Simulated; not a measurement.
# MnSb: energy against volume, part 2 of 3

The task, for MnSb: follow energy and moments against volume.

DFT PBE, scalar-relativistic, plane waves, PAW. Earlier steps stand in the parts before.

## 4. V/V0 = 0.92, start: antiferromagnetic, doubled cell, propagation vector (0, 1/2, 1/2)

Contents of input.yaml:

```yaml
crystal:
  lattice:
    - [3.2714425735, 0.0, 0.0]
    - [0.0, 3.2714425735, 3.2714425735]
    - [0.0, 0.0, 6.542885147]
  atoms:
    - { symbol: Mn, position: [1.0, 0.0, 1.0], spin: 4.0 }
    - { symbol: Sb, position: [0.5, 0.5, 0.0] }
    - { symbol: Mn, position: [1.0, 0.0, 0.5], spin: -4.0 }
    - { symbol: Sb, position: [0.5, 0.5, 0.5] }
basis:
  ecutwfc: 420
kpoints:
  mp_grid: { grid: [12, 12, 6] }
hamiltonian:
  xc: pbe
scf:
  occupations: { method: gaussian, width: 0.1 }
  lower_state_search: "off"
output:
  forces: true
  stress: true
  eigenvalues: true
  populations: true
magnetization:
  spin_polarized: true
```

The run is started by

```console
$ dft run input.yaml --threads 1 --pin off --max-ram 2560MiB --backend cpu --events-out ev --progress --plain --runs-dir out
```

Output:

```text
Warning: RAYON_NUM_THREADS=1 ignored (pool sized by the plan → 1); use --threads N
Engine: dft, aarch64-unknown-linux-gnu
Pseudopotentials: kind: paw
Pseudopotential: Mn, paw, valence charge 15, recommended cutoff 420 eV (normal), Mn.paw
Pseudopotential: Sb, paw, valence charge 15, recommended cutoff 420 eV (normal), Sb.paw
Functional definition: PBE
  parameter kappa = 0.804
  parameter beta = 0.06672455060314922
  exchange = pbe_x(kappa = kappa, mu = beta*pi^2/3)
  correlation = pbe_c(beta = beta)
Crystal: 4 atoms, lattice volume = 70.024 Å³
Basis set: ecut = 420 eV, 1371 PW (Γ), exchange–correlation on 48×64×90 points (8 copies of the dense FFT grid, shifted against one another)
Bands: 41, of which v1, the nominal top of the filled ones, is band 30 counted from 1 (29 counted from 0)
Symmetry: 16 space group operations
Space group: P4/mmm (ITA 123), of the structure as read, at distance tolerance 4.1e-5 Å
Magnetic group: BNS 123.349 (UNI 1009), of the structure as read, at distance tolerance 4.1e-5 Å
k-points: 112 of 864
Non-local potential: Mn, projectors of the file, l = 0: 3, l = 1: 2, l = 2: 3, l = 3: 1
Non-local potential: Sb, projectors of the file, l = 0: 2, l = 1: 2, l = 2: 2, l = 3: 2
PAW form: soft (Blöchl's): semilocal exchange-correlation on the pseudo side does not see the compensation charge
PAW one-centre angular grid: Mn, 590 points (default); XC on 64 Gauss nodes
PAW one-centre angular grid: Sb, 590 points (default); XC on 64 Gauss nodes
Initial density: superposition of atomic densities (chi_scale 0.1, normalization cell)
Starting moments: Σ|m| = 8 μB on 2 of 4 sites
Starting magnetic order: antiferromagnet; a translation exchanges its spin sublattices: spin-degenerate at every k-point
Initial wavefunctions: pseudopotential atomic-orbital guess
Functional: x = pbe(κ = 0.804, μ = 0.2195149727645171), c = pbe(β = 0.06672455060314922)
the translation (0, 0, 0.5) carries every atom to within crystal.symmetry.tolerance of an atom of its element with the starting moment reversed, but both spin channels are solved: the dense FFT box has an odd point count along it
SCF iter   1: F=—  HF=-20766.159680 eV  |F-HF|=—  |Δ(HF+E_count)|=         —  Δρ=5.41e-2 (↑5.41e-2 ↓5.41e-2)  dr2=5.94e0  dr2_m=7.38e-1  M=0.000 μB ∫|m|=6.663 μB  β_m=0.30  ethr=3.10e-3  ⟨swp⟩=6.3  Hψ=36679  notcnv=0  defer=111
preconditioner: auto → Kerker (q_TF=auto, 2.659 Å⁻¹)  [metal: Δε(μ)=0.005 eV  Ē_g=18.751 eV  σ=0.100 eV  W_gap=0.03  n_scr=18 (ndim 8)  ℏωp=29.4 eV  f_vac=0.000  D(μ)=3.57/eV (n_scr^D=38)]
spin=Collinear: Kerker preconditioning applied to the charge; magnetization (m = ρ↑ − ρ↓) channel mixes plain (no charge-response kernel on spin).
SCF iter   2: F=—  HF=-20765.509688 eV  |F-HF|=—  |Δ(HF+E_count)|=   6.50e-1  Δρ=3.11e-2 (↑3.11e-2 ↓3.11e-2)  dr2=2.50e-1  dr2_m=5.77e-1  M=0.000 μB ∫|m|=7.023 μB  β_m=0.30  ethr=3.10e-3  ⟨swp⟩=2.9  Hψ=15005  notcnv=0  defer=762
Mixer restart at iter 2: flushing history
spin-set hold released at iteration 2 (the charge has settled, or the pull on large starting moments outlasts its swing): the magnetisation degrees of freedom join the quasi-Newton model from the next iteration; the mixer history was flushed
SCF iter   3: F=—  HF=-20765.520796 eV  |F-HF|=—  |Δ(HF+E_count)|=   1.11e-2  Δρ=2.43e-2 (↑2.43e-2 ↓2.43e-2)  dr2=2.06e-1  dr2_m=3.52e-1  M=-0.000 μB ∫|m|=6.940 μB  β_m=0.65  ethr=4.17e-4  ⟨swp⟩=2.0  Hψ=10950  notcnv=0  defer=764
SCF iter   4: F=—  HF=-20765.640069 eV  |F-HF|=—  |Δ(HF+E_count)|=   1.19e-1  Δρ=1.82e-2 (↑1.82e-2 ↓1.81e-2)  dr2=6.69e-1  dr2_m=2.45e-2  M=0.002 μB ∫|m|=6.729 μB  β_m=0.48  ethr=3.43e-4  ⟨swp⟩=2.4  Hψ=12979  notcnv=0  defer=764
SCF iter   5: F=—  HF=-20765.551356 eV  |F-HF|=—  |Δ(HF+E_count)|=   8.87e-2  Δρ=2.60e-3 (↑2.53e-3 ↓2.60e-3)  dr2=1.31e-2  dr2_m=7.16e-4  M=-0.002 μB ∫|m|=6.651 μB  β_m=0.74  ethr=3.43e-4  ⟨swp⟩=2.3  Hψ=17746  notcnv=0  defer=770
SCF iter   6: F=—  HF=-20765.550133 eV  |F-HF|=—  |Δ(HF+E_count)|=   1.22e-3  Δρ=1.75e-3 (↑1.75e-3 ↓1.07e-3)  dr2=6.06e-3  dr2_m=2.06e-4  M=0.013 μB ∫|m|=6.620 μB  β_m=0.73  ethr=2.18e-5  ⟨swp⟩=1.8  Hψ=8937  notcnv=0  defer=770
SCF iter   7: F=—  HF=-20765.551001 eV  |F-HF|=—  |Δ(HF+E_count)|=   8.68e-4  Δρ=2.85e-3 (↑2.39e-3 ↓2.85e-3)  dr2=2.35e-2  dr2_m=2.60e-4  M=-0.028 μB ∫|m|=6.612 μB  β_m=0.49  ethr=1.01e-5  ⟨swp⟩=2.0  Hψ=11227  notcnv=0  defer=770  recentre
SCF iter   8: F=—  HF=-20765.549787 eV  |F-HF|=—  |Δ(HF+E_count)|=   1.21e-3  Δρ=2.11e-4 (↑2.11e-4 ↓2.07e-4)  dr2=9.62e-5  dr2_m=7.00e-6  M=0.000 μB ∫|m|=6.604 μB  β_m=0.75  ethr=1.01e-5  ⟨swp⟩=2.0  Hψ=9525  notcnv=0  defer=770
SCF iter   9: F=—  HF=-20765.549829 eV  |F-HF|=—  |Δ(HF+E_count)|=   4.17e-5  Δρ=5.07e-5 (↑5.07e-5 ↓4.73e-5)  dr2=7.72e-6  dr2_m=2.45e-7  M=-0.000 μB ∫|m|=6.602 μB  β_m=0.78  ethr=1.60e-7  ⟨swp⟩=2.0  Hψ=13014  notcnv=0  defer=770
SCF iter  10: F=—  HF=-20765.549828 eV  |F-HF|=—  |Δ(HF+E_count)|=   3.70e-7  Δρ=3.17e-5 (↑2.25e-5 ↓3.17e-5)  dr2=1.60e-6  dr2_m=7.64e-8  M=0.000 μB ∫|m|=6.602 μB  β_m=0.89  ethr=1.29e-8  ⟨swp⟩=2.0  Hψ=10877  notcnv=0  defer=770
SCF iter  11: F=-20765.549828 eV  HF=-20765.549828 eV  |F-HF|=3.68e-8  |Δ(HF+E_count)|=   8.97e-8  Δρ=9.08e-6 (↑9.08e-6 ↓2.60e-6)  dr2=5.82e-8  dr2_m=1.56e-8  M=-0.000 μB ∫|m|=6.602 μB  ethr=1.67e-10  ⟨swp⟩=8.8  Hψ=45670  notcnv=0
SCF 1 converged in 11 iterations: F = -20765.549828 eV  dr2 = 5.82e-8
SCF converged after 11 iterations
Magnetization: -0.0000 μB (30.0000 up, 30.0000 down)
Absolute magnetization: 6.6170 μB (∫|ρ↑−ρ↓|, with the PAW one-centre terms)
Spin contamination: 2.9803 ħ² per cell (⟨S²⟩ above its minimum at these occupations)
Per-site moments (μB) at R_I (Å): [(3.045027740786373, 1.168675354965088), (-5.268646792377745e-7, 1.168675354965088), (-3.0450285255888643, 1.168675354965088), (-5.268646790527725e-7, 1.168675354965088)]
Free energy (F): -20765.549828 eV
Harris-Foulkes:  -20765.549828 eV  (|F-HF|=3.68e-8)
Internal energy: -20765.535125 eV  (E = F + TS)
E sigma→0 (E₀):  -20765.542477 eV
Entropy (-TS):   -0.014703 eV (-3.676 meV/atom)
Fermi energy:    15.983767 eV
--- Per-component energies (eV) ---
  E_band       = -615.292061
  E_kinetic    = 1032.037216
  E_local      = -6307.957620  (includes V_loc(G=0)·N_el)
  E_nonlocal   = 1221.847713
  E_hartree    = 2765.388603
  E_xc         = -505.692934
  E_vxc        = -485.637006  (∫ρ·V_xc dr)
  E_paw        = -11762.823642  (= ΣΔE_a)
  E_vpaw       = -1606.365920  (= ΣTr[D̂ρ^β])
  E_aug_tail   = -0.000022  (compensation charges beyond the density's cutoff)
  E_ewald      = -7208.334439
  E_smearing   = -0.014703  (= −TS)
  E_closure    = 0.000000  (closes the sum)
  Σ components = -20765.549828   (vs F -20765.549828, Δ=0.00e0)
--- Forces (eV/Å), atoms counted from 1 ---
  atom   1  Mn    -0.00000000     0.00000000    -0.00000000
  atom   2  Sb    -0.00000000    -0.00000000     0.00000000
  atom   3  Mn    -0.00000000     0.00000000     0.00000000
  atom   4  Sb    -0.00000000     0.00000000    -0.00000000
  max |Σ_I F_I| component: 8.84e-29 eV/Å
--- Stress (GPa, compression-positive) ---
        5.460629       0.000000       0.000000
        0.000000       4.827315      -0.000000
        0.000000      -0.000000       4.827315
  P = ⅓ Tr σ = 5.0384 GPa (50.384 kbar)
--- Band table (eV; the first three rows and the last of 224) ---
  k-point 0 ↑: bands = ["-64.7502", "-61.5517", "-33.5366", "-33.5366", "-33.4932", "-30.3970", "-30.3970", "-30.3596", "-13.3363", "-13.3301", "-13.2926", "-13.2817", "-13.2621", "-13.2621", "-13.2312", "-13.2312", "-13.2281", "-13.1755", "2.7008", "6.7482", "10.8398", "10.8398", "12.7184", "13.2154", "13.9221", "13.9221", "14.3230", "14.5704", "16.5744", "16.5892", "16.5892", "16.6840", "16.6844", "16.6844", "17.3383", "17.6433", "20.4223", "21.2936", "23.1639", "23.1678", "25.4004"]
  k-point 1 ↑: bands = ["-64.7502", "-61.5517", "-33.5367", "-33.5365", "-33.4932", "-30.3972", "-30.3970", "-30.3596", "-13.3323", "-13.3200", "-13.2876", "-13.2850", "-13.2605", "-13.2601", "-13.2328", "-13.2324", "-13.2317", "-13.1861", "2.8916", "6.3536", "10.7464", "10.9904", "12.8708", "13.1013", "13.8173", "13.9264", "14.2231", "14.8349", "15.8668", "16.0276", "16.0948", "16.5805", "17.1301", "17.4113", "17.5457", "18.0575", "20.4901", "22.0904", "23.5091", "23.8389", "24.6814"]
  k-point 2 ↑: bands = ["-64.7501", "-61.5517", "-33.5369", "-33.5365", "-33.4932", "-30.3975", "-30.3970", "-30.3597", "-13.3218", "-13.2945", "-13.2922", "-13.2745", "-13.2566", "-13.2553", "-13.2422", "-13.2367", "-13.2354", "-13.2149", "3.4502", "5.3940", "10.9963", "11.4109", "12.7270", "12.8049", "13.4621", "13.6337", "13.9352", "15.2196", "15.4218", "15.5714", "15.7476", "16.5630", "17.3289", "17.6519", "18.3996", "19.5988", "20.3353", "22.6381", "23.7779", "25.5306", "25.5779"]
  k-point 111 ↓: bands = ["-64.7488", "-61.5504", "-33.5347", "-33.5347", "-33.5136", "-30.3949", "-30.3949", "-30.3841", "-13.3060", "-13.2919", "-13.2797", "-13.2797", "-13.2675", "-13.2571", "-13.2571", "-13.2531", "-13.1758", "-13.1758", "6.7517", "6.7517", "10.8358", "10.8358", "10.8444", "10.8462", "12.9335", "13.2787", "13.7188", "14.2579", "14.2579", "15.2127", "16.2312", "16.4195", "17.1528", "17.1528", "18.0495", "18.0990", "20.3316", "20.5186", "25.2346", "25.3670", "25.3670"]
--- Löwdin populations: 4 sites ---
  site symbol       q [e]    m [muB]
     0     Mn     14.5629     3.1779
     1     Sb     15.2085     0.0000
     2     Mn     14.5628    -3.1779
     3     Sb     15.2085     0.0000
  spilling = 0.007624 (of n_electrons = 60.000000)
```

It took 41 s on 1 thread of Arm Neoverse V2, shared host; peak memory 0.68 GiB.

Result: -5191.3856 eV/atom at zero smearing, pressure 5.04 GPa and no gap on the mesh. Site moments in spheres: Mn +3.05, Mn -3.05 μB; cell moment 0.00 μB.

## 5. V/V0 = 0.96, start: antiferromagnetic, doubled cell, propagation vector (0, 1/2, 1/2)

Edit input.yaml of step 4 so:

```diff
@@ -2,5 +2,5 @@
   lattice:
-    - [3.2714425735, 0.0, 0.0]
-    - [0.0, 3.2714425735, 3.2714425735]
-    - [0.0, 0.0, 6.542885147]
+    - [3.3181837824, 0.0, 0.0]
+    - [0.0, 3.3181837824, 3.3181837824]
+    - [0.0, 0.0, 6.6363675648]
   atoms:
```

The run is started by

```console
$ dft run input.yaml --threads 1 --pin off --max-ram 2560MiB --backend cpu --events-out ev --progress --plain --runs-dir out
```

Output:

```text
Warning: RAYON_NUM_THREADS=1 ignored (pool sized by the plan → 1); use --threads N
[... 9 set-up lines as earlier in the session ...]
Crystal: 4 atoms, lattice volume = 73.069 Å³
Basis set: ecut = 420 eV, 1459 PW (Γ), exchange–correlation on 48×64×90 points (8 copies of the dense FFT grid, shifted against one another)
Bands: 41, of which v1, the nominal top of the filled ones, is band 30 counted from 1 (29 counted from 0)
[... 1 set-up line as earlier in the session ...]
Space group: P4/mmm (ITA 123), of the structure as read, at distance tolerance 4.2e-5 Å
Magnetic group: BNS 123.349 (UNI 1009), of the structure as read, at distance tolerance 4.2e-5 Å
k-points: 112 of 864
[... 6 set-up lines as earlier in the session ...]
Starting moments: Σ|m| = 8 μB on 2 of 4 sites
Starting magnetic order: antiferromagnet; a translation exchanges its spin sublattices: spin-degenerate at every k-point
[... 2 set-up lines as earlier in the session ...]
the translation (0, 0, 0.5) carries every atom to within crystal.symmetry.tolerance of an atom of its element with the starting moment reversed, but both spin channels are solved: the dense FFT box has an odd point count along it
SCF iter   1: F=—  HF=-20766.256293 eV  |F-HF|=—  |Δ(HF+E_count)|=         —  Δρ=5.00e-2 (↑5.00e-2 ↓5.00e-2)  dr2=5.92e0  dr2_m=5.24e-1  M=-0.000 μB ∫|m|=6.855 μB  β_m=0.30  ethr=3.10e-3  ⟨swp⟩=6.5  Hψ=36856  notcnv=0  defer=87
preconditioner: auto → Kerker (q_TF=auto, 2.640 Å⁻¹)  [metal: Δε(μ)=0.009 eV  Ē_g=18.565 eV  σ=0.100 eV  W_gap=0.05  n_scr=18 (ndim 8)  ℏωp=28.8 eV  f_vac=0.000  D(μ)=3.84/eV (n_scr^D=38)]
spin=Collinear: Kerker preconditioning applied to the charge; magnetization (m = ρ↑ − ρ↓) channel mixes plain (no charge-response kernel on spin).
SCF iter   2: F=—  HF=-20765.616153 eV  |F-HF|=—  |Δ(HF+E_count)|=   6.40e-1  Δρ=2.45e-2 (↑2.44e-2 ↓2.45e-2)  dr2=2.01e-1  dr2_m=3.60e-1  M=-0.000 μB ∫|m|=7.262 μB  β_m=0.30  ethr=3.10e-3  ⟨swp⟩=3.0  Hψ=15090  notcnv=0  defer=758
Mixer restart at iter 2: flushing history
spin-set hold released at iteration 2 (the charge has settled, or the pull on large starting moments outlasts its swing): the magnetisation degrees of freedom join the quasi-Newton model from the next iteration; the mixer history was flushed
SCF iter   3: F=—  HF=-20765.613314 eV  |F-HF|=—  |Δ(HF+E_count)|=   2.84e-3  Δρ=1.88e-2 (↑1.88e-2 ↓1.87e-2)  dr2=1.70e-1  dr2_m=2.13e-1  M=0.000 μB ∫|m|=7.203 μB  β_m=0.65  ethr=3.35e-4  ⟨swp⟩=2.0  Hψ=11412  notcnv=0  defer=762
SCF iter   4: F=—  HF=-20765.684387 eV  |F-HF|=—  |Δ(HF+E_count)|=   7.11e-2  Δρ=1.51e-2 (↑1.50e-2 ↓1.51e-2)  dr2=4.77e-1  dr2_m=1.69e-2  M=-0.001 μB ∫|m|=7.120 μB  β_m=0.49  ethr=2.83e-4  ⟨swp⟩=2.1  Hψ=12840  notcnv=0  defer=762
SCF iter   5: F=—  HF=-20765.619677 eV  |F-HF|=—  |Δ(HF+E_count)|=   6.47e-2  Δρ=1.84e-3 (↑1.84e-3 ↓1.84e-3)  dr2=7.86e-3  dr2_m=1.86e-4  M=0.001 μB ∫|m|=7.051 μB  β_m=0.75  ethr=2.83e-4  ⟨swp⟩=2.2  Hψ=17896  notcnv=0  defer=770
SCF iter   6: F=—  HF=-20765.618606 eV  |F-HF|=—  |Δ(HF+E_count)|=   1.07e-3  Δρ=8.66e-4 (↑4.74e-4 ↓8.66e-4)  dr2=1.21e-3  dr2_m=8.71e-5  M=-0.006 μB ∫|m|=7.036 μB  β_m=0.80  ethr=1.31e-5  ⟨swp⟩=1.4  Hψ=8615  notcnv=0  defer=770
SCF iter   7: F=—  HF=-20765.619288 eV  |F-HF|=—  |Δ(HF+E_count)|=   6.82e-4  Δρ=2.10e-3 (↑2.10e-3 ↓1.98e-3)  dr2=1.47e-2  dr2_m=1.89e-4  M=0.026 μB ∫|m|=7.029 μB  β_m=0.50  ethr=2.02e-6  ⟨swp⟩=2.0  Hψ=14917  notcnv=0  defer=770  recentre
SCF iter   8: F=—  HF=-20765.618520 eV  |F-HF|=—  |Δ(HF+E_count)|=   7.68e-4  Δρ=3.94e-4 (↑1.96e-4 ↓3.94e-4)  dr2=3.03e-4  dr2_m=1.39e-5  M=-0.003 μB ∫|m|=7.031 μB  β_m=0.75  ethr=2.02e-6  ⟨swp⟩=2.0  Hψ=12268  notcnv=0  defer=770
SCF iter   9: F=—  HF=-20765.618502 eV  |F-HF|=—  |Δ(HF+E_count)|=   1.80e-5  Δρ=8.18e-5 (↑6.69e-5 ↓8.18e-5)  dr2=2.01e-5  dr2_m=3.88e-7  M=-0.001 μB ∫|m|=7.029 μB  β_m=0.72  ethr=5.05e-7  ⟨swp⟩=1.1  Hψ=8443  notcnv=0  defer=770
SCF iter  10: F=—  HF=-20765.618503 eV  |F-HF|=—  |Δ(HF+E_count)|=   7.31e-7  Δρ=2.92e-5 (↑2.92e-5 ↓2.67e-5)  dr2=1.48e-6  dr2_m=9.82e-8  M=-0.000 μB ∫|m|=7.028 μB  β_m=0.86  ethr=3.35e-8  ⟨swp⟩=2.2  Hψ=11644  notcnv=0  defer=770
iter 11 met the thresholds in force, and the SCF goes on: an eigenvalue changes by 0.68 meV, over its tolerance of 0.50 meV (output.eigenvalues, Limitations)
SCF iter  11: F=-20765.618503 eV  HF=-20765.618503 eV  |F-HF|=1.39e-8  |Δ(HF+E_count)|=   9.28e-9  Δρ=4.25e-6 (↑4.25e-6 ↓3.02e-6)  dr2=2.28e-8  dr2_m=4.63e-9  M=-0.000 μB ∫|m|=7.029 μB  β_m=0.93  ethr=1.67e-10  ⟨swp⟩=8.8  Hψ=46410  notcnv=0
SCF iter  12: F=-20765.618503 eV  HF=-20765.618503 eV  |F-HF|=3.39e-9  |Δ(HF+E_count)|=   5.24e-9  Δρ=1.77e-6 (↑1.77e-6 ↓1.60e-6)  dr2=5.21e-9  dr2_m=5.88e-10  M=-0.000 μB ∫|m|=7.029 μB  ethr=3.80e-11  ⟨swp⟩=1.8  Hψ=25739  notcnv=0
SCF 1 converged in 12 iterations: F = -20765.618503 eV  dr2 = 5.21e-9
SCF converged after 12 iterations
an eigenvalue changed by more than its tolerance at an iteration that met the thresholds in force, so the SCF went on 1 time: the last check found none over its tolerance
Magnetization: -0.0000 μB (30.0000 up, 30.0000 down)
Absolute magnetization: 7.0439 μB (∫|ρ↑−ρ↓|, with the PAW one-centre terms)
Spin contamination: 3.2379 ħ² per cell (⟨S²⟩ above its minimum at these occupations)
Per-site moments (μB) at R_I (Å): [(3.246842065756525, 1.1853729731183735), (2.1781491538375842e-7, 1.1853729731183735), (-3.246849915728397, 1.1853729731183735), (2.178149158449572e-7, 1.1853729731183735)]
Free energy (F): -20765.618503 eV
Harris-Foulkes:  -20765.618503 eV  (|F-HF|=3.39e-9)
Internal energy: -20765.601554 eV  (E = F + TS)
E sigma→0 (E₀):  -20765.610028 eV
Entropy (-TS):   -0.016949 eV (-4.237 meV/atom)
Fermi energy:    15.217971 eV
--- Per-component energies (eV) ---
  E_band       = -660.377944
  E_kinetic    = 1028.207540
  E_local      = -6463.692568  (includes V_loc(G=0)·N_el)
  E_nonlocal   = 1222.611627
  E_hartree    = 2821.241462
  E_xc         = -504.236051
  E_vxc        = -483.629142  (∫ρ·V_xc dr)
  E_paw        = -11762.938465  (= ΣΔE_a)
  E_vpaw       = -1606.363684  (= ΣTr[D̂ρ^β])
  E_aug_tail   = -0.000022  (compensation charges beyond the density's cutoff)
  E_ewald      = -7106.795077
  E_smearing   = -0.016949  (= −TS)
  E_closure    = 0.000000  (closes the sum)
  Σ components = -20765.618503   (vs F -20765.618503, Δ=0.00e0)
--- Forces (eV/Å), atoms counted from 1 ---
  atom   1  Mn    -0.00000000    -0.00000000     0.00000000
  atom   2  Sb     0.00000000     0.00000000     0.00000000
  atom   3  Mn     0.00000000     0.00000000     0.00000000
  atom   4  Sb    -0.00000000     0.00000000    -0.00000000
  max |Σ_I F_I| component: 1.89e-29 eV/Å
--- Stress (GPa, compression-positive) ---
        2.446507       0.000000       0.000000
        0.000000       2.155556       0.000000
       -0.000000       0.000000       2.155556
  P = ⅓ Tr σ = 2.2525 GPa (22.525 kbar)
--- Band table (eV; the first three rows and the last of 224) ---
  k-point 0 ↑: bands = ["-65.6726", "-62.2738", "-34.4522", "-34.4522", "-34.4157", "-31.1153", "-31.1153", "-31.0844", "-14.0470", "-14.0395", "-14.0064", "-13.9998", "-13.9836", "-13.9836", "-13.9558", "-13.9558", "-13.9517", "-13.9065", "2.2339", "6.0737", "10.2363", "10.2363", "11.9446", "12.4259", "13.0401", "13.0401", "13.6285", "13.6471", "15.8154", "15.8385", "15.8395", "15.8395", "15.8719", "15.8719", "16.5381", "16.7531", "19.3743", "20.0103", "22.1983", "22.2053", "24.4336"]
  k-point 1 ↑: bands = ["-65.6725", "-62.2738", "-34.4523", "-34.4522", "-34.4157", "-31.1155", "-31.1153", "-31.0844", "-14.0436", "-14.0308", "-14.0027", "-14.0021", "-13.9823", "-13.9820", "-13.9571", "-13.9567", "-13.9548", "-13.9156", "2.4167", "5.7060", "10.1249", "10.3806", "12.0893", "12.3348", "12.9466", "13.0436", "13.3913", "14.1118", "15.0351", "15.1264", "15.3593", "15.8649", "16.3477", "16.5640", "16.7265", "17.1610", "19.4415", "20.8448", "22.5116", "22.8630", "23.6829"]
  k-point 2 ↑: bands = ["-65.6725", "-62.2738", "-34.4525", "-34.4522", "-34.4157", "-31.1157", "-31.1153", "-31.0845", "-14.0345", "-14.0109", "-14.0068", "-13.9911", "-13.9793", "-13.9783", "-13.9637", "-13.9601", "-13.9591", "-13.9403", "2.9516", "4.8033", "10.3355", "10.7806", "12.0233", "12.0608", "12.6549", "12.7813", "13.0507", "14.3433", "14.5603", "14.7849", "15.0351", "15.8507", "16.5598", "16.8223", "17.4796", "18.6463", "19.3101", "21.5606", "22.7521", "24.3485", "24.5685"]
  k-point 111 ↓: bands = ["-65.6716", "-62.2727", "-34.4509", "-34.4509", "-34.4326", "-31.1136", "-31.1136", "-31.1048", "-14.0216", "-14.0067", "-13.9970", "-13.9970", "-13.9889", "-13.9770", "-13.9770", "-13.9738", "-13.9071", "-13.9071", "6.0774", "6.0774", "10.2310", "10.2310", "10.2408", "10.2428", "12.1666", "12.5129", "12.8493", "13.3582", "13.3582", "14.3219", "15.5420", "15.5703", "16.3385", "16.3385", "17.2217", "17.2459", "19.2808", "19.4759", "24.2520", "24.3916", "24.3916"]
--- Löwdin populations: 4 sites ---
  site symbol       q [e]    m [muB]
     0     Mn     14.5085     3.3831
     1     Sb     15.2689     0.0000
     2     Mn     14.5085    -3.3831
     3     Sb     15.2689     0.0000
  spilling = 0.007419 (of n_electrons = 60.000000)
```

Wall time 50 s (1 thread of Arm Neoverse V2, shared host); peak memory 0.69 GiB.

This run gives -5191.4025 eV/atom at zero smearing, pressure 2.25 GPa and no gap on the mesh. Site moments in spheres: Mn +3.25, Mn -3.25 μB; cell moment 0.00 μB.

(Part 2 of 3 ends here.)
